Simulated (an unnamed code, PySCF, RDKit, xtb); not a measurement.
**Isomers of C2H9N2Nb, a sample narrowed down**

Which of a sample of isomers of C2H9N2Nb is the most stable in the gas at 298.15 K, and what are its properties? The sample is small against all isomers, and the most stable one of this formula need not be in it. One structure proposed beforehand is put among the starts (marked given), to see whether the search confirms or beats it.

The funnel: GFN2-xTB relaxations, single points with a density functional, relaxations at PBE0-D4/def2-SVP, harmonic vibrations (at GFN2-xTB), and a last energy at a higher level. All values are calculated.

1 further run of the same task is left out (it didn't finish).

### 1 Candidates

Isomers were drawn by moving bonds and hydrogen atoms under normal valences; this is a sample, not all of them. O–O, O–halogen and N–halogen bonds and N–N–N chains are not drawn. That gives 1 candidate.

| label | SMILES | spin |
| --- | --- | --- |
| c468 | [CH3][Nb]([CH3])(=[NH])[NH2] | singlet |

Candidates are built by distance geometry, with a force field where one applies, in up to four conformers (letters a to d). 6 more come from a given structure, shaken or with two atoms exchanged.

### 2 First filter: tight binding

All 8 starts are relaxed the same way. One of them, c468b (drawn by moving bonds, embedded by distance geometry and UFF), in full:

File start.xyz:

```xyz
14
c468b
C      0.884631     1.750399     0.222789
C      1.297599    -1.778784    -0.246888
N     -1.416676    -0.451331     1.305485
N      1.395803    -0.391308     2.972658
Nb     0.450913    -0.225646     1.091108
H      0.955337     1.650847    -0.901892
H      1.768309     2.166687     0.636385
H      0.015026     2.432446     0.419106
H      1.327493    -1.364696    -1.260557
H      0.559440    -2.656280    -0.245083
H      2.222246    -2.130450     0.081548
H     -1.962822     0.184405     1.839433
H      1.719105    -1.363515     3.050615
H      2.256606     0.236772     2.957611
```

The run is started by

```
xtb start.xyz --gfn 2 --opt
```

What it wrote (excerpt; [...] marks lines left out):

```text
* xtb version 6.7.1
[...]
          :  # basis functions                  35          :
[...]
          :  # electrons                        32          :
[...]
          :  Hamiltonian                  GFN2-xTB          :
[...]
          :  net charge                          0          :
          :  unpaired electrons                  0          :
[...]
   *** convergence criteria satisfied after 42 iterations ***
[...]
   *** GEOMETRY OPTIMIZATION CONVERGED AFTER 44 ITERATIONS ***
[...]
   *** convergence criteria satisfied after 3 iterations ***
[...]
         ::                     SUMMARY                     ::
         :::::::::::::::::::::::::::::::::::::::::::::::::::::
         :: total energy             -16.480569670688 Eh    ::
         :: gradient norm              0.000300516308 Eh/a0 ::
         :: HOMO-LUMO gap              2.314604194626 eV    ::
         ::.................................................::
         :: SCC energy               -16.671739009406 Eh    ::
         :: -> isotropic ES            0.035449198870 Eh    ::
         :: -> anisotropic ES          0.007196966972 Eh    ::
         :: -> anisotropic XC          0.001761974572 Eh    ::
         :: -> dispersion             -0.007808466095 Eh    ::
         :: repulsion energy           0.191169338718 Eh    ::
         :: add. restraining           0.000000000000 Eh    ::
         :: total charge               0.000000000000 e     ::
         :::::::::::::::::::::::::::::::::::::::::::::::::::::
[...]
        16        2.0000           -0.3706873             -10.0869 (HOMO)
        17                         -0.2856271              -7.7723 (LUMO)
[...]
     #   Z          covCN         q      C6AA      α(0)
     1   6          3.596    -0.162    24.334     7.140
     2   6          3.596    -0.162    24.344     7.141
     3   7          1.643    -0.328    29.074     7.952
     4   7          2.502    -0.387    30.062     8.143
     5  41          3.242     0.271   320.576    36.529
     6   1          0.924     0.046     2.368     2.407
     7   1          0.924     0.030     2.580     2.512
     8   1          0.924     0.049     2.338     2.391
     9   1          0.924     0.047     2.361     2.403
    10   1          0.924     0.046     2.366     2.406
    11   1          0.924     0.029     2.596     2.520
    12   1          0.861     0.203     1.093     1.637
    13   1          0.862     0.163     1.318     1.798
    14   1          0.875     0.156     1.359     1.825
[...]
     #   Z sym  total        # sym  WBO       # sym  WBO       # sym  WBO
 ---------------------------------------------------------------------------
     1   6      3.949 --     5      0.970     8      0.946     7      0.935
                             6      0.932
     2   6      3.948 --     5      0.968    10      0.945     9      0.935
                            11      0.934
     3   7      3.479 --     5      2.427    12      0.876
     4   7      3.251 --     5      1.222    13      0.923    14      0.912
     5  41      6.107 --     3      2.427     4      1.222     1      0.970
                             2      0.968
     6   1      0.998 --     1      0.932
     7   1      0.999 --     1      0.935
     8   1      0.997 --     1      0.946
     9   1      0.997 --     2      0.935
    10   1      0.998 --     2      0.945
[...]
molecular dipole:
                 x           y           z       tot (Debye)
 q only:        0.029      -0.017       0.167
   full:        1.520       0.081       0.111       3.879
molecular quadrupole (traceless):
[...]
          | TOTAL ENERGY              -16.480569670688 Eh   |
          | GRADIENT NORM               0.000300516308 Eh/α |
          | HOMO-LUMO GAP               2.314604194626 eV   |
           -------------------------------------------------
[...]
```

### 3 What the search left

8 of the 8 relaxations converged; the search merged 4 into others by its test of bonds and energy. 4 distinct structures remain:

| label | start | SMILES after | spin | energy (kcal/mol) | note |
| --- | --- | --- | --- | --- | --- |
| c854 | altered | [CH3][C]1([NH2])[NH][NbH3]1 ‡ | singlet | 0.0 |  |
| c468b | drawn | [CH3][Nb]([CH3])(=[NH])[NH2] | singlet | 50.3 |  |
| c827 | altered | [CH3][Nb]([CH3])(=[NH])[NH2] | triplet | 98.2 |  |
| c485 | altered | [CH2][Nb]([CH3])[NH].[NH3] ‡ | triplet | 112.4 | loosely bound |

‡ marks the bonded skeleton alone, with all bonds drawn single: no Lewis structure was assigned that passes a check against the bond lengths.

GFN2-xTB has no spin polarisation, so it can't rank spin states and is rough for open shells.

### 4 Second filter: single points

A choice of the minima (the low ones first, few conformers of a pattern, up to a cap) and the lowest that fell apart get a single point at r2SCAN-D4/def2-SVP on the tight-binding geometry, and one at HF/STO-3G for comparison. Some singlets are also tried as triplets at the same geometry (label ending in t). The first, c468b:

File input.yaml:

```yaml
crystal:
  periodic: [false, false, false]
  atoms:
    - symbol: C
      position_ang: [0.929238, 1.775998, 0.236377]
    - symbol: C
      position_ang: [1.192162, -1.735611, -0.326473]
    - symbol: N
      position_ang: [-1.191489, -0.359018, 1.287191]
    - symbol: "N"
      position_ang: [1.486177, -0.411715, 2.944456]
    - symbol: Nb
      position_ang: [0.570897, -0.219411, 1.217276]
    - symbol: H
      position_ang: [0.612718, 1.755169, -0.816346]
    - symbol: H
      position_ang: [2.009665, 1.986398, 0.249991]
    - symbol: H
      position_ang: [0.428810, 2.631127, 0.701535]
    - symbol: H
      position_ang: [0.712850, -1.549017, -1.297237]
    - symbol: H
      position_ang: [0.984463, -2.778897, -0.065963]
    - symbol: H
      position_ang: [2.280287, -1.648340, -0.475152]
    - symbol: H
      position_ang: [-2.202957, -0.443487, 1.392064]
    - symbol: H
      position_ang: [1.152043, -0.568546, 3.893828]
    - symbol: H
      position_ang: [2.508146, -0.375104, 2.980772]
basis:
  gaussian: {orbitals: def2-SVP}
hamiltonian: {xc: {name: r2SCAN}, dispersion: d4}
scf: {lower_state_search: off}
output: {orbitals: {seedname: orbitals}}
```

The run is started by

```
dft run input.yaml --threads 2 --pin off --max-ram 6090MiB --events-out events.jsonl --progress --plain --runs-dir runs
```

What it wrote (excerpt; [...] marks lines left out):

```text
Warning: RAYON_NUM_THREADS=2 ignored (pool sized by the plan → 2); use --threads N
Functional definition: r2SCAN
  name "r2SCAN"
[...]
1459 factors; their error is unknown
[...]
mean field -6746.46992894 eV, -247.9281969669 hartree, gradient 1.4e-6 eV, S^2 0.000000; 0 other end points of the search recorded, 0 dependent functions left out
reference -6746.46995736 eV, -247.9281980116 hartree; 24, 24 occupied and 108, 108 virtual orbitals, 1459 factors
Total energy: -6746.54702579 eV, -247.9310302241 hartree
Checks for a lower state left out: stability, starts, cluster_reference, orbital_swaps, neighbouring_geometries, increment
```

Run time: 4.2 s. Hardware: 2 threads of Arm Neoverse V2, shared host; peak memory 0.17 GiB.

Relative energies in kcal/mol, each column from its lowest structure that stays in one piece:

| label | SMILES | spin | GFN2-xTB | HF/STO-3G | r2SCAN-D4/def2-SVP |
| --- | --- | --- | --- | --- | --- |
| c468b | [CH3][Nb]([CH3])(=[NH])[NH2] | singlet | 50.3 | 0.0 | 0.0 |
| c485 | [CH2][Nb]([CH3])[NH].[NH3] ‡ | triplet | 112.4 | 71.3 | 70.8 |
| c827 | [CH3][Nb]([CH3])(=[NH])[NH2] | triplet | 98.2 | 74.0 | 71.2 |
| c854 | [CH3][C]1([NH2])[NH][NbH3]1 ‡ | singlet | 0.0 | 92.8 | 77.4 |
| c854t | [CH3][C]1([NH2])[NH][NbH3]1 ‡ | triplet | – | – | 107.2 |

‡ marks the bonded skeleton alone, with all bonds drawn single: no Lewis structure was assigned that passes a check against the bond lengths.

### 5 Refinement at PBE0-D4/def2-SVP

3 candidates are relaxed at PBE0-D4/def2-SVP (chosen among the lowest in one piece, with other spins of them). The first, c468b:

File input.yaml:

```yaml
crystal:
  periodic: [false, false, false]
  atoms:
    - {symbol: C, position_ang: [0.929238, 1.775998, 0.236377]}
    - {symbol: C, position_ang: [1.192162, -1.735611, -0.326473]}
    - {symbol: N, position_ang: [-1.191489, -0.359018, 1.287191]}
    - {symbol: N, position_ang: [1.486177, -0.411715, 2.944456]}
    - {symbol: Nb, position_ang: [0.570897, -0.219411, 1.217276]}
    - {symbol: H, position_ang: [0.612718, 1.755169, -0.816346]}
    - {symbol: H, position_ang: [2.009665, 1.986398, 0.249991]}
    - {symbol: H, position_ang: [0.428810, 2.631127, 0.701535]}
    - {symbol: H, position_ang: [0.712850, -1.549017, -1.297237]}
    - {symbol: H, position_ang: [0.984463, -2.778897, -0.065963]}
    - {symbol: H, position_ang: [2.280287, -1.648340, -0.475152]}
    - {symbol: H, position_ang: [-2.202957, -0.443487, 1.392064]}
    - {symbol: H, position_ang: [1.152043, -0.568546, 3.893828]}
    - {symbol: H, position_ang: [2.508146, -0.375104, 2.980772]}
basis:
  gaussian: {orbitals: def2-SVP}
hamiltonian: {xc: pbe0, dispersion: d4}
scf: {lower_state_search: "off"}
relax: {f_tol: 0.006}
```

The run is started by

```
dft run input.yaml --threads 2 --pin off --max-ram 6090MiB --events-out events.jsonl --progress --plain --runs-dir runs
```

What it wrote (excerpt; [...] marks lines left out):

```text
Warning: RAYON_NUM_THREADS=2 ignored (pool sized by the plan → 2); use --threads N
[...]
Functional definition: PBE0
  name "PBE0"
[...]
1495 factors; integrals over basis functions are off by at most 5.2e-4 eV
[...]
mean field -6741.99097277 eV, -247.7635983637 hartree, gradient 1.6e-6 eV, S^2 0.000000; 0 other end points of the search recorded, 0 dependent functions left out
[...]
reference -6741.99103354 eV, -247.7636005970 hartree; 24, 24 occupied and 108, 108 virtual orbitals, 1495 factors
relax step   1: F+E_penalty+E_count = -6742.23815976 eV  Δ(F+E_penalty+E_count) = +0.000e0 eV  max|allowed force component| = 2.124e0 eV/Å  Δτ_max = 0.0000 Å  (19 SCF iters, accepted)
[...]
relax step   3: F+E_penalty+E_count = -6742.43350754 eV  Δ(F+E_penalty+E_count) = -9.667e-2 eV  max|allowed force component| = 3.458e-1 eV/Å  Δτ_max = 0.0625 Å  (23 SCF iters, accepted)
[...]
Atom 5 at     0.514770     1.803456    -0.769903 Å, force     0.000644    -0.000627     0.003932 eV/Å
Atom 6 at     2.021858     1.983132     0.174985 Å, force    -0.000997    -0.000258     0.000012 eV/Å
Atom 7 at     0.473000     2.598593     0.820263 Å, force     0.001057    -0.000613    -0.000353 eV/Å
Atom 8 at     0.766946    -1.531271    -1.285928 Å, force    -0.000162     0.000071     0.000173 eV/Å
Atom 9 at     0.913547    -2.756843    -0.005782 Å, force    -0.000225    -0.000077    -0.001062 eV/Å
Atom 10 at     2.317648    -1.731508    -0.418803 Å, force    -0.001538     0.000890     0.001069 eV/Å
Atom 11 at    -2.118273    -0.466449     1.456506 Å, force     0.000804    -0.000376     0.001186 eV/Å
Atom 12 at     1.025191    -0.577550     3.755874 Å, force     0.001236     0.000051     0.000270 eV/Å
Atom 13 at     2.465970    -0.337542     2.963035 Å, force     0.003082    -0.000038     0.001019 eV/Å
Dipole moment:     0.205229    -0.022431     0.249063 e Å
Checks for a lower state left out: stability, starts, cluster_reference, orbital_swaps, neighbouring_geometries, increment
```

It took 45 s on 2 threads of Arm Neoverse V2, shared host; peak memory 0.32 GiB.

Energy change by step (eV): 0.0000, -0.0987, -0.1953, -0.1708, -0.2038, -0.2045, -0.2058, -0.2063, -0.2064, -0.2065, -0.2065.

After the run. Bond lengths: C1–Nb5 2.168 Å, C2–Nb5 2.168 Å, N3–Nb5 1.741 Å, N4–Nb5 1.967 Å, C1–H6 1.106 Å, C1–H7 1.107 Å, C1–H8 1.102 Å, C2–H9 1.106 Å, C2–H10 1.102 Å, C2–H11 1.107 Å, N3–H12 1.015 Å, N4–H13 1.016 Å, N4–H14 1.020 Å. Some angles: C1–Nb5–C2 110.8°, C1–Nb5–N3 107.3°, C1–Nb5–N4 112.0°, C2–Nb5–N3 107.3°, C2–Nb5–N4 112.0°, N3–Nb5–N4 107.1°, Nb5–C1–H6 108.7°, Nb5–C1–H7 110.5°, Nb5–C1–H8 114.4°, Nb5–C2–H9 108.9°.

### 6 After refinement

| label | spin | r2SCAN-D4/def2-SVP (kcal/mol) | PBE0-D4/def2-SVP, relaxed (kcal/mol) | time | note |
| --- | --- | --- | --- | --- | --- |
| c468b | singlet | 0.0 | 0.0 | 45 s |  |
| c485 | triplet | 70.8 | 67.2 | 6.5 min | rearranged to [CH2][Nb]([CH3])([NH])[NH3] ‡ |
| c827 | triplet | 71.2 | 68.3 | 5.7 min |  |

‡ marks the bonded skeleton alone, with all bonds drawn single: no Lewis structure was assigned that passes a check against the bond lengths.

c468b: Bond lengths: C1–Nb5 2.168 Å, C2–Nb5 2.168 Å, N3–Nb5 1.741 Å, N4–Nb5 1.967 Å, C1–H6 1.106 Å, C1–H7 1.107 Å, C1–H8 1.102 Å, C2–H9 1.106 Å, C2–H10 1.102 Å, C2–H11 1.107 Å, N3–H12 1.015 Å, N4–H13 1.016 Å, N4–H14 1.020 Å. Some angles: C1–Nb5–C2 110.8°, C1–Nb5–N3 107.3°, C1–Nb5–N4 112.0°, C2–Nb5–N3 107.3°, C2–Nb5–N4 112.0°, N3–Nb5–N4 107.1°, Nb5–C1–H6 108.7°, Nb5–C1–H7 110.5°, Nb5–C1–H8 114.4°, Nb5–C2–H9 108.9°.

c485: Bond lengths: C1–Nb5 2.169 Å, C2–Nb5 2.204 Å, N3–Nb5 1.755 Å, N4–Nb5 2.317 Å, N4–H6 1.019 Å, N4–H7 1.022 Å, N4–H8 1.022 Å, C2–H9 1.107 Å, C2–H10 1.103 Å, C2–H11 1.113 Å, N3–H12 1.014 Å, C1–H13 1.106 Å, C1–H14 1.102 Å. Some angles: C1–Nb5–C2 114.0°, C1–Nb5–N3 114.5°, C1–Nb5–N4 132.1°, C2–Nb5–N3 108.2°, C2–Nb5–N4 79.3°, N3–Nb5–N4 102.6°, Nb5–C1–H13 124.9°, Nb5–C1–H14 126.1°, Nb5–C2–H9 118.3°, Nb5–C2–H10 112.5°.

c827: Bond lengths: C1–Nb5 2.315 Å, C2–Nb5 2.360 Å, N3–Nb5 1.755 Å, N4–Nb5 1.989 Å, C1–H6 1.108 Å, C1–H7 1.096 Å, C1–H8 1.100 Å, C2–H9 1.101 Å, C2–H10 1.104 Å, C2–H11 1.094 Å, N3–H12 1.015 Å, N4–H13 1.017 Å, N4–H14 1.019 Å. Some angles: C1–Nb5–C2 66.9°, C1–Nb5–N3 110.0°, C1–Nb5–N4 121.9°, C2–Nb5–N3 117.0°, C2–Nb5–N4 121.6°, N3–Nb5–N4 112.2°, Nb5–C1–H6 91.1°, Nb5–C1–H7 122.5°, Nb5–C1–H8 109.8°, Nb5–C2–H9 93.1°.

### 7 Vibrations and thermal terms

The lowest few go on as finalists. In this search the thermal terms come from GFN2-xTB at its own nearest minimum. The first, c468b:

File start.xyz:

```xyz
14
c468b
C      0.937279     1.776402     0.252286
C      1.217508    -1.738540    -0.297215
N     -1.116297    -0.367434     1.331887
N      1.454321    -0.401472     2.852446
Nb     0.599542    -0.193428     1.092668
H      0.514770     1.803456    -0.769903
H      2.021858     1.983132     0.174985
H      0.473000     2.598593     0.820263
H      0.766946    -1.531271    -1.285928
H      0.913547    -2.756843    -0.005782
H      2.317648    -1.731508    -0.418803
H     -2.118273    -0.466449     1.456506
H      1.025191    -0.577550     3.755874
H      2.465970    -0.337542     2.963035
```

The run is started by

```
xtb start.xyz --gfn 2 --ohess tight
```

What it wrote (excerpt; [...] marks lines left out):

```text
* xtb version 6.7.1
[...]
          :  # basis functions                  35          :
[...]
          :  # electrons                        32          :
[...]
          :  Hamiltonian                  GFN2-xTB          :
[...]
          :  net charge                          0          :
          :  unpaired electrons                  0          :
[...]
   *** convergence criteria satisfied after 37 iterations ***
[...]
   *** GEOMETRY OPTIMIZATION CONVERGED AFTER 11 ITERATIONS ***
[...]
   *** convergence criteria satisfied after 3 iterations ***
[...]
         ::                     SUMMARY                     ::
         :::::::::::::::::::::::::::::::::::::::::::::::::::::
         :: total energy             -16.480587728921 Eh    ::
         :: gradient norm              0.000109248534 Eh/a0 ::
         :: HOMO-LUMO gap              2.312911043827 eV    ::
         ::.................................................::
         :: SCC energy               -16.671766881894 Eh    ::
         :: -> isotropic ES            0.035441508316 Eh    ::
         :: -> anisotropic ES          0.007196800655 Eh    ::
         :: -> anisotropic XC          0.001766437556 Eh    ::
         :: -> dispersion             -0.007808796562 Eh    ::
         :: repulsion energy           0.191179152973 Eh    ::
         :: add. restraining           0.000000000000 Eh    ::
         :: total charge              -0.000000000000 e     ::
         :::::::::::::::::::::::::::::::::::::::::::::::::::::
[...]
        16        2.0000           -0.3706846             -10.0868 (HOMO)
        17                         -0.2856837              -7.7738 (LUMO)
[...]
molecular dipole:
                 x           y           z       tot (Debye)
 q only:        0.029      -0.024       0.166
   full:        1.518       0.102       0.118       3.877
molecular quadrupole (traceless):
[...]
          | TOTAL ENERGY              -16.480587731133 Eh   |
          | TOTAL ENTHALPY            -16.365841763559 Eh   |
          | TOTAL FREE ENERGY         -16.413702433712 Eh   |
          | GRADIENT NORM               0.000107149425 Eh/α |
[...]
```

### 8 Thermal terms of the finalists

As xtb prints them, at 298.15 K, with its own treatment of low modes:

| label | SMILES | spin | lowest mode (cm⁻¹) | zero-point (kcal/mol) | G − E (kcal/mol) |
| --- | --- | --- | --- | --- | --- |
| c468b | [CH3][Nb]([CH3])(=[NH])[NH2] | singlet | 47 | 64.6 | 42.0 |
| c485 | [CH2][Nb]([CH3])([NH])[NH3] ‡ | triplet | 22 | 64.3 | 40.8 |
| c827 | [CH3][Nb]([CH3])(=[NH])[NH2] | triplet | 36 | 64.2 | 41.5 |

‡ marks the bonded skeleton alone, with all bonds drawn single: no Lewis structure was assigned that passes a check against the bond lengths.

### 9 The final energy

Single points at CCSD(T)/def2-SVP + MP2/def2-TZVPP - MP2/def2-SVP on the refined geometries decide the order.

c468b, CCSD(T)/def2-SVP:

File input.yaml:

```yaml
crystal:
  periodic: [false, false, false]
  atoms:
    - {symbol: C, position_ang: [0.937279, 1.776402, 0.252286]}
    - {symbol: C, position_ang: [1.217508, -1.738540, -0.297215]}
    - {symbol: "N", position_ang: [-1.116297, -0.367434, 1.331887]}
    - {symbol: N, position_ang: [1.454321, -0.401472, 2.852446]}
    - {symbol: Nb, position_ang: [0.599542, -0.193428, 1.092668]}
    - {symbol: H, position_ang: [0.514770, 1.803456, -0.769903]}
    - {symbol: H, position_ang: [2.021858, 1.983132, 0.174985]}
    - {symbol: H, position_ang: [0.473000, 2.598593, 0.820263]}
    - {symbol: H, position_ang: [0.766946, -1.531271, -1.285928]}
    - {symbol: H, position_ang: [0.913547, -2.756843, -0.005782]}
    - {symbol: H, position_ang: [2.317648, -1.731508, -0.418803]}
    - {symbol: H, position_ang: [-2.118273, -0.466449, 1.456506]}
    - {symbol: H, position_ang: [1.025191, -0.577550, 3.755874]}
    - {symbol: H, position_ang: [2.465970, -0.337542, 2.963035]}
basis:
  gaussian:
    orbitals: def2-SVP
correlation:
  method: ccsd_t
  frozen_orbitals: {"N": 1, C: 1, Nb: 0, H: 0}
```

The run is started by

```
dft run input.yaml --threads 2 --pin off --max-ram 6090MiB --events-out events.jsonl --progress --plain --runs-dir runs
```

What it wrote (excerpt; [...] marks lines left out):

```text
Warning: RAYON_NUM_THREADS=2 ignored (pool sized by the plan → 2); use --threads N
Functional definition: HF
  name "HF"
[...]
1378 factors; integrals over basis functions are off by at most 1.2e-3 eV
[...]
mean field -6696.96015088 eV, -246.1087461824 hartree, gradient 1.8e-6 eV, S^2 0.000000; 0 other end points of the search recorded, 0 dependent functions left out
4 core orbitals not correlated: weight in the atoms' cores, before any rotation towards them, 1.000 or more for the frozen orbitals, at most 0.000 for the correlated occupied ones
reference -6696.96015088 eV, -246.1087461824 hartree; 20, 20 occupied and 108, 108 virtual orbitals, 1378 factors
second order -26.96105954 eV of doubles, -0.00000000 eV of singles
cycle   1  -26.20817390 eV  change    7.5e-1 eV  update   2.1e-1
[...]
cycle  13  -27.50016676 eV  change    1.8e-6 eV  update   5.3e-6
perturbative correction -1.21254002 eV, -0.0445600239 hartree
Total energy: -6725.67285766 eV, -247.1639186944 hartree
```

Run time: 59 s. Hardware: 2 threads of Arm Neoverse V2, shared host; peak memory 1.1 GiB.

[end of part 1 of 2]
